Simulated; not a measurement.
**Cd2SeO (ordered alloy on rocksalt lattice): Wannier runs under varied settings**

Does this Wannier input for Cd2SeO (ordered alloy on rocksalt lattice) end well? It is run as it stands.

Method: plane waves, PAW; settings as the input shows.

1 further run of the same task is left out (it didn't finish). Runs told in other sessions of the task aren't counted.

## Step 1: The structure to begin with

The structure is tetragonal, space group P4/mmm (No. 123). Conventional cell: a = 3.768 Å, b = 3.768 Å, c = 5.162 Å, α = 90.00°, β = 90.00°, γ = 90.00°. O (site symmetry 4/mmm) is surrounded by 6 Cd at 2.58 to 2.66 Å. Cd (site symmetry 4/mmm) has 2 O at 2.58 Å and 4 Se at 2.66 Å in its first shell of neighbours. Se (site symmetry 4/mmm) has 6 Cd at 2.58 to 2.66 Å in its first shell of neighbours. Cd (site symmetry 4/mmm) has 2 Se at 2.58 Å and 4 O at 2.66 Å in its first shell of neighbours.

As a file:

```cif
data_structure
_symmetry_space_group_name_H-M 'P 1'
_symmetry_Int_Tables_number 1
_cell_length_a 3.7676
_cell_length_b 3.7676
_cell_length_c 5.1617
_cell_angle_alpha 90.000
_cell_angle_beta 90.000
_cell_angle_gamma 90.000
_cell_volume 73.27
loop_
_atom_site_label
_atom_site_type_symbol
_atom_site_fract_x
_atom_site_fract_y
_atom_site_fract_z
_atom_site_occupancy
O1 O 0.00000 0.00000 0.00000 1
Cd1 Cd 0.00000 0.00000 0.50000 1
Se1 Se 0.50000 0.50000 0.50000 1
Cd2 Cd 0.50000 0.50000 0.00000 1
```

The cell was relaxed beforehand with r2SCAN; those runs aren't shown.

## Step 2: Input 1

The input, input.yaml:

```yaml
crystal:
  lattice:
    - [3.7675856104, 0.0, 0.0]
    - [0.0, 3.7675856104, 0.0]
    - [0.0, 0.0, 5.1616932571]
  atoms:
    - { symbol: O, position: [0.0, 0.0, 0.0] }
    - { symbol: Cd, position: [0.0, 0.0, 0.5] }
    - { symbol: Se, position: [0.5, 0.5, 0.5] }
    - { symbol: Cd, position: [0.5, 0.5, 0.0] }
kpoints:
  mp_grid: { grid: [6, 6, 4] }
  band_path:
    path:
      - [[0.0, 0.0, 0.0], [-2.195623034782e-51, 0.5, 0.0], [0.5, 0.5, 0.0], [0.0, 0.0, 0.0], [0.0, 0.0, 0.5], [-2.195623034782e-51, 0.5, 0.5], [0.5, 0.5, 0.5], [0.0, 0.0, 0.5]]
      - [[-2.195623034782e-51, 0.5, 0.0], [-2.195623034782e-51, 0.5, 0.5]]
      - [[0.5, 0.5, 0.0], [0.5, 0.5, 0.5]]
    npoints: 10
hamiltonian:
  xc: pbe
scf:
  occupations: { method: fermi_dirac, width: 0.02 }
  n_extra_bands: 6
output:
  forces: false
  stress: false
  eigenvalues: true
  wannier:
    kmesh: [4, 4, 4]
    projections: [{ species: Si, l: p }]
    minimise: true
    write_hr: true
    conv_tol: 1.0e-08
    max_iter: 1000
    disentanglement: { window: [1.34, 20.34], frozen_window: [5.34, 12.34] }
```

Command:

```sh
dft run input.yaml --threads 4 --pin off --max-ram 3686MiB --backend cpu --events-out ev --progress --plain --runs-dir out
```

Log:

```text
Error: inconsistent input (output.wannier.projections[].species, crystal.atoms): output.wannier: Si is not a species of this cell
```

Wall time 0.12 s (4 threads of Intel Xeon Platinum 8259CL at 2.50GHz (Skylake/Cascade Lake), shared host); peak memory 0.1 GiB.

**Diagnosis.** The program refused the input. The projections name an element that isn't in the cell. Cure: name an element of the cell.

## Step 3: How the runs ended

```tsv
input	settings	ended	fault	time
1	PBE, 0 functions, 4×4×4, window 1.34 to 20.34 eV, frozen 5.34 to 12.34 eV	refused	the projections name an element that isn't in the cell	0.12 s
```

1 refused. No run passed without a fault or warning, so no result is quoted.
